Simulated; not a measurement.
This script for the program's Python interface starts 4 runs on FH5OSSi2, SMILES O[Si](F)([SiH3])S. What input does the engine get in each?

`run_disp.py`:
```python
"""Size of D3 and D4 in FH5OSSi2."""

import dft as az

molecule = (
    az.Crystal.molecule()
    .atom("O", [-1.9127, 0.2382, 0.7317])
    .atom("Si", [-0.3225, 0.0642, 0.6309])
    .atom("F", [0.3005, 1.0357, 1.7174])
    .atom("Si", [0.6151, 0.4926, -1.4781])
    .atom("S", [0.0459, -1.9501, 1.2537])
    .atom("H", [-2.3384, 0.1309, 1.5963])
    .atom("H", [2.0382, 0.2389, -1.4952])
    .atom("H", [-0.0335, -0.3919, -2.5068])
    .atom("H", [0.3151, 1.9088, -1.8577])
    .atom("H", [1.3754, -1.8185, 1.4107])
)

job = molecule.calculation().basis(gaussian="def2-SVP")
for name in ["pbe0", "revpbe"]:
    for correction in ("d3bj", "d4"):
        r = job.functional(name, dispersion=correction).run().report
        print(f"{name:8s} {correction:5s} total {r['free_energy_ev']:.5f} eV, of which dispersion {1000 * r['dispersion']['energy']['ev']:.2f} meV")
```

Run 1:
```yaml
crystal:
  periodic: [false, false, false]
  atoms:
    - { symbol: O, position_ang: [-1.9127, 0.2382, 0.7317] }
    - { symbol: Si, position_ang: [-0.3225, 0.0642, 0.6309] }
    - { symbol: F, position_ang: [0.3005, 1.0357, 1.7174] }
    - { symbol: Si, position_ang: [0.6151, 0.4926, -1.4781] }
    - { symbol: S, position_ang: [0.0459, -1.9501, 1.2537] }
    - { symbol: H, position_ang: [-2.3384, 0.1309, 1.5963] }
    - { symbol: H, position_ang: [2.0382, 0.2389, -1.4952] }
    - { symbol: H, position_ang: [-0.0335, -0.3919, -2.5068] }
    - { symbol: H, position_ang: [0.3151, 1.9088, -1.8577] }
    - { symbol: H, position_ang: [1.3754, -1.8185, 1.4107] }
basis:
  gaussian:
    orbitals: def2-SVP
hamiltonian:
  xc: pbe0
  dispersion: d3bj
```

Run 2, against run 1:
```diff
-  dispersion: d3bj
+  dispersion: d4
```

Run 3, against run 1:
```diff
-  xc: pbe0
+  xc: revpbe
```

Run 4, against run 1:
```diff
-  xc: pbe0
-  dispersion: d3bj
+  xc: revpbe
+  dispersion: d4
```

```console
$ python run_disp.py
pbe0     d3bj  total -31412.27286 eV, of which dispersion -231.95 meV
pbe0     d4    total -31412.27040 eV, of which dispersion -229.49 meV
revpbe   d3bj  total -31420.69243 eV, of which dispersion -594.92 meV
revpbe   d4    total -31420.81096 eV, of which dispersion -713.45 meV
```

What to keep in mind:
- Total energies depend on the basis set; only differences at equal settings carry meaning.
- The geometry is a force-field or estimated start, not a minimum of this method, and the basis set is short of its limit. D4 holds the three-body term, and d3bj doesn't.
- It ran for 15 s on 1 thread of Arm Neoverse V1, on a shared host, peak memory 0.28 GiB.
